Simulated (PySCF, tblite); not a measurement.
# C6H13Ga: geometry, infrared bands and NMR shifts

Wanted: the infrared bands and NMR shifts of C6H13Ga (`C[C@@H]1C[CH2][GaH][C@H]1C`), by calculation.

Programs: tblite 0.8.0 and PySCF 2.14.0, with density-fitted response routines of our own. Each step states its level of theory. These are calculated values for one molecule in the gas phase, unless marked as measured. Atoms are numbered from 0 throughout.

**1. Starting geometry**

20 atoms, charge 0, multiplicity 1; geometry from: force field or distance geometry start.

Bonds of the start (Å): C0–C1 1.53, C1–C2 1.48, C2–C3 1.48, C3–Ga4 2.10, Ga4–C5 1.99, C5–C6 1.49, C5–C1 1.48, C0–H7 1.10, C0–H8 1.11, C0–H9 1.11, C1–H10 1.11, C2–H11 1.12, C2–H12 1.11, C3–H13 1.10, C3–H14 1.11, Ga4–H15 1.53, C5–H16 1.13, C6–H17 1.11, C6–H18 1.11, C6–H19 1.11.

**2. Optimising the geometry with GFN2-xTB**

The job: settings as JSON, then the geometry in Å.

```
{"job": {"kind": "relax", "xc": "GFN2-xTB", "basis": "xTB"}, "charge": 0, "multiplicity": 1}
C      0.343300    -1.893700    -0.148900
C      0.044400    -0.469600    -0.633600
C      1.333400     0.213500    -0.894800
C      1.784500     1.035500     0.252700
Ga    -0.018800     2.101300     0.118600
C     -0.835300     0.297000     0.280800
C     -2.299000     0.030400     0.135300
H      0.780700    -2.456400    -0.983500
H     -0.582700    -2.400700     0.177800
H      1.074400    -1.835500     0.681500
H     -0.491500    -0.593900    -1.601100
H      1.274600     0.777800    -1.858800
H      2.099600    -0.568200    -1.056400
H      2.641200     1.689700     0.034900
H      1.892800     0.462600     1.191700
H     -0.604900     3.505000     0.253300
H     -0.481300     0.139600     1.337500
H     -2.452800    -0.880000    -0.471800
H     -2.770800    -0.056200     1.141500
H     -2.736900     0.912700    -0.369600
```

Command:

```
> OMP_NUM_THREADS=1 python probes_run.py task.json out
```

One launch serves the whole session: the jobs run in the order shown.

Output:

```text
step      E/eV     max force
  0    -560.08909    2.839
  1    -560.37079    1.077
  2    -560.48220    0.696
  3    -560.57987    0.789
  4    -560.65178    1.052
  5    -560.72462    0.821
  6    -560.76055    0.501
  7    -560.78322    0.272
  8    -560.79656    0.342
  9    -560.80727    0.352
 10    -560.81569    0.236
 11    -560.82204    0.188
 12    -560.82778    0.201
 13    -560.83420    0.236
 14    -560.84107    0.217
 15    -560.84708    0.213
 16    -560.85178    0.188
 17    -560.85594    0.160
 18    -560.86025    0.163
 19    -560.86516    0.182
 20    -560.87068    0.171
 21    -560.87625    0.208
 22    -560.88159    0.193
 23    -560.88673    0.163
 24    -560.89135    0.164
 25    -560.89486    0.117
 26    -560.89745    0.101
 27    -560.89990    0.113
 28    -560.90296    0.141
 29    -560.90667    0.160
 30    -560.91011    0.128
 31    -560.91270    0.115
 32    -560.91501    0.120
 33    -560.91775    0.137
 34    -560.92120    0.152
 35    -560.92467    0.140
 36    -560.92740    0.150
 37    -560.93027    0.188
 38    -560.93394    0.176
 39    -560.93889    0.173
 40    -560.94289    0.148
 41    -560.94667    0.151
 42    -560.95002    0.145
 43    -560.95405    0.143
 44    -560.95749    0.243
 45    -560.96191    0.163
 46    -560.96553    0.133
 47    -560.96965    0.111
 48    -560.97155    0.099
 49    -560.97524    0.120
 50    -560.97690    0.087
 51    -560.97807    0.099
 52    -560.97905    0.084
 53    -560.98025    0.076
 54    -560.98144    0.072
 55    -560.98230    0.073
 56    -560.98307    0.058
 57    -560.98366    0.048
 58    -560.98429    0.057
 59    -560.98509    0.075
 60    -560.98607    0.086
 61    -560.98713    0.079
 62    -560.98819    0.074
 63    -560.98924    0.065
 64    -560.99009    0.059
 65    -560.99063    0.057
 66    -560.99113    0.051
 67    -560.99165    0.049
 68    -560.99224    0.047
 69    -560.99283    0.060
 70    -560.99351    0.077
 71    -560.99436    0.081
 72    -560.99565    0.108
 73    -560.99739    0.105
 74    -560.99937    0.082
 75    -561.00133    0.092
 76    -561.00357    0.098
 77    -561.00692    0.152
 78    -561.01102    0.165
 79    -561.01461    0.154
 80    -561.01738    0.141
 81    -561.01964    0.126
 82    -561.02208    0.151
 83    -561.02510    0.107
 84    -561.02906    0.084
 85    -561.03030    0.083
 86    -561.03293    0.100
 87    -561.03511    0.130
 88    -561.03777    0.105
 89    -561.04076    0.134
 90    -561.04467    0.146
 91    -561.05100    0.214
 92    -561.06088    0.318
 93    -561.07176    0.319
 94    -561.08486    0.310
 95    -561.09407    0.434
 96    -561.11639    0.332
 97    -561.13850    0.320
 98    -561.15998    0.247
 99    -561.17321    0.269
100    -561.18222    0.252
101    -561.18989    0.405
102    -561.19965    0.399
103    -561.20585    0.276
104    -561.21383    0.142
105    -561.21768    0.148
106    -561.22247    0.174
107    -561.22841    0.160
108    -561.23696    0.173
109    -561.24269    0.164
110    -561.24566    0.131
111    -561.24815    0.105
112    -561.25083    0.101
113    -561.25247    0.104
114    -561.25414    0.095
115    -561.25531    0.078
116    -561.25624    0.067
117    -561.25690    0.062
118    -561.25744    0.044
119    -561.25788    0.038
120    -561.25824    0.035
121    -561.25853    0.032
122    -561.25881    0.032
123    -561.25918    0.037
124    -561.25973    0.055
125    -561.26045    0.069
126    -561.26129    0.069
127    -561.26215    0.069
128    -561.26297    0.070
129    -561.26369    0.061
130    -561.26428    0.047
131    -561.26482    0.049
132    -561.26536    0.049
133    -561.26586    0.038
134    -561.26618    0.038
135    -561.26633    0.029
136    -561.26641    0.025
137    -561.26648    0.017
138    -561.26656    0.022
139    -561.26666    0.017
140    -561.26674    0.021
141    -561.26681    0.020
142    -561.26688    0.015
143    -561.26694    0.013
144    -561.26697    0.013
145    -561.26699    0.011
146    -561.26701    0.011
147    -561.26703    0.013
148    -561.26705    0.013
149    -561.26706    0.012
150    -561.26708    0.012
151    -561.26710    0.012
152    -561.26712    0.011
153    -561.26713    0.007
```

Along the way: (not every step is listed)

```csv
step,energy from step 0 (eV),largest force (eV/Å)
0,0.0000,2.8391
1,-0.2817,1.0770
2,-0.3931,0.6961
3,-0.4908,0.7892
4,-0.5627,1.0524
5,-0.6355,0.8211
6,-0.6715,0.5013
7,-0.6941,0.2715
8,-0.7075,0.3420
22,-0.7925,0.1929
36,-0.8383,0.1502
50,-0.8878,0.0873
64,-0.9010,0.0590
78,-0.9219,0.1650
92,-0.9718,0.3178
106,-1.1334,0.1738
120,-1.1691,0.0355
134,-1.1771,0.0380
148,-1.1780,0.0126
149,-1.1780,0.0119
150,-1.1780,0.0117
151,-1.1780,0.0122
152,-1.1780,0.0106
153,-1.1780,0.0073
```

Close pairs (by a distance rule), those that changed most:

```csv
bond,before (Å),after (Å),change (Å)
Ga4–H15,1.527,1.619,+0.092
Ga4–C5,1.987,2.067,+0.080
C1–C2,1.482,1.551,+0.069
C1–C5,1.482,1.538,+0.055
C2–C3,1.482,1.536,+0.054
C3–Ga4,2.099,2.052,-0.047
C5–C6,1.495,1.532,+0.037
C5–H16,1.125,1.097,-0.029
```

The end geometry stands in the next job.

**3. Infrared spectrum with GFN2-xTB**

The job: settings as JSON, then the geometry in Å.

```
{"job": {"kind": "ir", "xc": "GFN2-xTB", "basis": "xTB"}, "charge": 0, "multiplicity": 1}
C      0.756069    -1.729308     0.461451
C     -0.035498    -0.798251    -0.450418
C      0.922207     0.166539    -1.196458
C      1.678958     1.112146    -0.252439
Ga     0.189378     1.426768     1.123979
C     -1.076056    -0.028690     0.380028
C     -2.238304     0.499462    -0.466947
H      1.577315    -2.199729    -0.075617
H      0.114461    -2.509711     0.866334
H      1.169096    -1.158596     1.303122
H     -0.540233    -1.403312    -1.213061
H      0.320971     0.761438    -1.890986
H      1.615064    -0.430508    -1.795509
H      2.029037     1.993758    -0.795214
H      2.564580     0.619561     0.160149
H      0.043382     2.496581     2.330171
H     -1.493397    -0.707648     1.133409
H     -2.781386    -0.322851    -0.937366
H     -2.938177     1.057786     0.156686
H     -1.882612     1.165244    -1.254047
```

Output:

```text
mode    cm-1     km/mol
  1      88.9      0.05
  2     148.4      1.08
  3     186.4      3.59
  4     219.4      1.42
  5     229.0      3.01
  6     251.9      0.91
  7     286.3     55.06
  8     305.5     20.63
  9     371.7      7.44
 10     424.1     32.46
 11     438.7    145.40
 12     480.5     85.20
 13     522.1     14.64
 14     567.8     39.08
 15     660.2     76.18
 16     808.0      2.16
 17     859.3      5.85
 18     920.3      2.37
 19     960.3      7.97
 20     990.8      3.06
 21    1014.3      3.43
 22    1030.0      2.05
 23    1040.8      5.58
 24    1074.6      6.44
 25    1082.6      1.04
 26    1135.8     14.07
 27    1163.1      4.73
 28    1170.7      9.34
 29    1235.8     44.10
 30    1278.2      4.62
 31    1290.7     11.43
 32    1328.8      8.19
 33    1338.9      3.27
 34    1402.5     26.04
 35    1405.4      4.89
 36    1427.1    806.17
 37    1454.4     62.77
 38    1483.2      0.73
 39    1486.6      2.71
 40    1495.0      5.59
 41    1498.5      0.46
 42    1501.9      3.32
 43    2886.8     46.18
 44    2898.5      2.65
 45    2904.4    122.60
 46    2917.6     22.70
 47    2933.2     71.83
 48    2940.6     46.80
 49    2952.7     67.17
 50    2969.9     71.01
 51    2983.8     50.54
 52    2992.3     20.61
 53    3019.9     37.11
 54    3024.3     32.13
```

The strongest bands and the atoms that carry them (share of the mass-weighted mode):

```csv
cm⁻¹,km/mol,atoms
439,145.4,H15 79 %
480,85.2,"C5 17 %, C3 16 %, C1 13 %, Ga4 11 %"
660,76.2,"H13 23 %, C3 17 %, C2 13 %, C1 12 %"
1427,806.2,H15 84 %
2904,122.6,"H10 45 %, H9 44 %"
2933,71.8,"H11 56 %, H14 16 %, H12 14 %"
2953,67.2,"H12 52 %, H11 29 %, H13 10 %"
2970,71.0,H17 87 %
```

**4. NMR shieldings: PBE0/pcSseg-1**

The job, as its differences from that of step 3:

```diff
@@ -1,2 +1,2 @@
-{"job": {"kind": "ir", "xc": "GFN2-xTB", "basis": "xTB"}, "charge": 0, "multiplicity": 1}
+{"job": {"kind": "nmr", "xc": "PBE0", "basis": "pcSseg-1"}, "charge": 0, "multiplicity": 1}
 C      0.756069    -1.729308     0.461451
```

Level: GIAO PBE0/pcSseg-1 NMR shielding, non-relativistic, gas phase.

Output:

```text
coarse grid: 70632 points
cycle   1  E = -2160.3858801389  dE = -2.243e-02  |g| = 1.058e+00  |ddm| = 3.970e+00
cycle   2  E = -2160.2726226028  dE =  1.133e-01  |g| = 1.306e+00  |ddm| = 1.541e+00
cycle   3  E = -2160.5172315779  dE = -2.446e-01  |g| = 1.041e-01  |ddm| = 1.020e+00
cycle   4  E = -2160.5193009618  dE = -2.069e-03  |g| = 5.288e-02  |ddm| = 1.454e-01
cycle   5  E = -2160.5199337549  dE = -6.328e-04  |g| = 6.231e-03  |ddm| = 5.198e-02
cycle   6  E = -2160.5199410265  dE = -7.272e-06  |g| = 2.480e-03  |ddm| = 8.945e-03
final grid: 150376 points
cycle   7  E = -2160.5199383770  dE =  9.720e-07  |g| = 3.276e-03  |ddm| = 7.084e-03
cycle   8  E = -2160.5199357335  dE =  2.644e-06  |g| = 4.548e-03  |ddm| = 8.026e-03
cycle   9  E = -2160.5199411917  dE = -5.458e-06  |g| = 3.288e-04  |ddm| = 4.842e-03
cycle  10  E = -2160.5199412182  dE = -2.643e-08  |g| = 2.447e-05  |ddm| = 2.824e-04
cycle  11  E = -2160.5199412183  dE = -1.141e-10  |g| = 7.649e-06  |ddm| = 3.298e-05
converged SCF energy = -2160.5199412183

GIAO shielding tensors (ppm)
atom      isotropic    diamagn.    paramagn.     s11        s22        s33       span
  0 C      160.614     248.889     -88.275    138.242    156.741    186.861     48.619
  1 C      142.601     247.483    -104.882    119.406    151.557    156.840     37.435
  2 C      152.955     248.499     -95.544    133.643    157.568    167.653     34.010
  3 C      172.518     252.278     -79.760    156.476    174.686    186.392     29.916
  4 Ga    1055.880    2637.479   -1581.599    894.284    975.516   1297.840    403.557
  5 C      147.523     250.256    -102.733    130.495    145.499    166.575     36.080
  6 C      170.456     244.998     -74.542    150.162    172.949    188.258     38.096
  7 H       30.795      30.841      -0.046     25.775     27.792     38.818     13.043
  8 H       30.564      30.824      -0.260     25.894     28.109     37.688     11.794
  9 H       31.426      31.511      -0.084     27.225     31.309     35.745      8.520
 10 H       29.786      33.721      -3.935     26.630     27.284     35.444      8.814
 11 H       29.816      32.547      -2.731     24.689     28.658     36.100     11.411
 12 H       29.588      31.768      -2.179     24.021     28.240     36.505     12.484
 13 H       30.636      30.052       0.584     25.647     28.071     38.191     12.544
 14 H       31.063      30.835       0.228     25.604     28.710     38.875     13.271
 15 H       23.906      26.946      -3.041     18.294     20.079     33.344     15.050
 16 H       30.451      33.227      -2.777     25.480     30.633     35.238      9.758
 17 H       30.425      29.447       0.979     25.677     27.582     38.018     12.341
 18 H       30.389      28.678       1.711     24.670     28.251     38.247     13.576
 19 H       30.697      30.328       0.368     25.517     30.108     36.466     10.949
```

Wall time 94 s (1 thread of Arm Neoverse N1, shared host); peak memory 1 GiB.

The references, computed at this level on geometries of the same kind, shield at (ppm): ¹H TMS 31.72, ¹³C TMS 186.9. Their shielding less the atom's gives the shift. The references are single molecules in the gas phase. Atoms listed in one row are averaged.

```csv
atoms,environment,σ (ppm),δ (ppm)
C1,sp3 CH in a ring,142.6,44.3
C5,sp3 CH bonded to Ga,147.5,39.4
C2,sp3 CH2 in a ring,153.0,34.0
C0,methyl carbon,160.6,26.3
C6,methyl carbon,170.5,16.5
C3,sp3 CH2 bonded to Ga,172.5,14.4
H15,"hydrogen on a Ga bonded to 2 C, in a 5-membered ring",23.91,7.81
H12,hydrogen on an sp3 CH2 in a ring,29.59,2.13
H10,hydrogen on an sp3 CH in a ring,29.79,1.93
H11,hydrogen on an sp3 CH2 in a ring,29.82,1.90
H16,hydrogen on an sp3 CH bonded to Ga,30.45,1.27
"H17, H18, H19",hydrogen on a methyl carbon,30.50,1.21
H13,hydrogen on an sp3 CH2 bonded to Ga,30.64,1.08
"H7, H8, H9",hydrogen on a methyl carbon,30.93,0.79
H14,hydrogen on an sp3 CH2 bonded to Ga,31.06,0.65
Ga4,"Ga bonded to 2 C, H, in a 5-membered ring",1056,–
```

Charges from the same density, by scheme (e):

```csv
atoms,Mulliken,IAO,Hirshfeld,ESP fit
C0,-0.19,-0.40,-0.12,-0.66
C1,-0.31,-0.10,-0.03,0.55
C2,-0.15,-0.25,-0.08,0.21
C3,-0.58,-0.54,-0.19,-0.35
Ga4,0.74,0.60,0.44,0.44
C5,-0.60,-0.36,-0.13,-0.09
C6,-0.20,-0.40,-0.13,-0.29
```

Mayer bond orders: C0–C1 1.02, C1–C2 1.01, C2–C3 1.00, C3–Ga4 0.84, Ga4–C5 0.78, C5–C6 1.04, C5–C1 0.96.

Ring of atoms C1, C2, C3, Ga4, C5: NICS(0) -4.5, NICS(1) -3.7, NICS(1)zz -5.1 ppm (means of both faces; NICS(1) differs between them: -4.7 and -2.7).

Orbitals, density, ELF and potential are computed afterwards from the orbital file.

Frontier orbitals at PBE0/pcSseg-1, with the share of their density that lies nearest to each atom:

```csv
orbital,energy (eV),lies on
HOMO,-6.70,C5 29 %; Ga4 18 %; C3 18 %
LUMO,-1.25,Ga4 50 %; H15 17 %; H9 9 %
```

ELF in a plane through or near 5 of the atoms.

Ten even steps from '0' (0.00) to '9' (1.00):
```
0000000000000000000000000000
0000000000000000000000000000
0000000000000000000000000000
0000000013300000000000000000
0000000299971000000000000000
0000000499982000000000000000
0000000289961000004410000000
0000000135542110079961000000
0000000013766650089972000000
0000000015671630058852000000
0000000058857741025786200000
0000000024335676106999830000
0000000000005999702999720000
0000000021003999900265100000
0000000022000589600000000000
0000000000000000000000000000
0000000000000000000000000000
0000000000000000000000000000
0000000000000000000000000000
0000000000000000000000000000
```
The map spans 11.3 Å across and 10.3 Å up, centred on the molecule. Atoms in the plane (x, y in Å): C2 (-0.9, 0.3), H10 (0.3, -1.5), H13 (-1.7, 2.3), H17 (2.7, -0.8), H19 (2.1, 0.8).

log10 of the density (e/Å³) in the same plane.

Ten even steps from ' ' (-4.0) to '@' (1.2):
```
                                                        
                                                        
                ........                                
            ..::--------::....                          
          ..::--==++++++==--::....                      
        ..::--==**####**++==--::::::::::::::..          
        ..::--==**####**++====------====----::..        
        ::::--==****####**++++====++****++==----..      
        ..::--==++**########**++++**####**++==--::..    
        ..::--==++**##@@%%##**++++**######**====::..    
          ..::==++**########****++**######**++==::..    
          ..::--==++****######**++++**####**++==::..    
          ..::--====++++**##%%##**++++****++==--::      
          ..::--========++******++==--====----::..      
            ..::--========++++++==--::::::::....        
            ....::::::::--------::....                  
                ................                        
                                                        
                                                        
                                                        
```
The map spans 11.3 Å across and 10.3 Å up, centred on the molecule. Atoms in the plane (x, y in Å): C2 (-0.9, 0.3), H10 (0.3, -1.5), H13 (-1.7, 2.3), H17 (2.7, -0.8), H19 (2.1, 0.8).

On the surface of density 0.002 e/bohr³ the electrostatic potential runs from -0.38 to 2.15 V.

**5. Results**

```
                                                              quantity                                                     value
                             strongest single infrared mode (GFN2-xTB)                                     1427 cm⁻¹, 806 km/mol
                                          zero-point energy (GFN2-xTB)                                            105.0 kcal/mol
                                ¹³C shifts against TMS (PBE0/pcSseg-1)                    44.3, 39.4, 34.0, 26.3, 16.5, 14.4 ppm
¹H shifts against TMS (PBE0/pcSseg-1, means over atoms taken as alike)  7.81, 2.13, 1.93, 1.90, 1.27, 1.21, 1.08, 0.79, 0.65 ppm
                                      shieldings of Ga (PBE0/pcSseg-1)                                            Ga4 1055.9 ppm
                                 surface potential, least and greatest                                        -0.38 V and 2.15 V
```

In words: Over 153 steps the energy fell by 1.178 eV; of the close pairs, Ga4–H15 changed most, 1.527 to 1.619 Å. No mode is imaginary among the 54: a minimum at this level. The strongest single mode, at 1427 cm⁻¹, moves mainly H15. GFN2-xTB is a fitted tight-binding method: band positions and strengths are rough. Its intensities can rank the bands wrongly. At PBE0/pcSseg-1: Shielding is most anisotropic at Ga4 (span 404 ppm, paramagnetic term -1582 ppm). By nearest atom (PBE0/pcSseg-1), the HOMO sits on C5 29 %; Ga4 18 % and the LUMO on Ga4 50 %; H15 17 %. Spin-orbit coupling is left out, which matters for shieldings and couplings at and beside the heavy atoms.
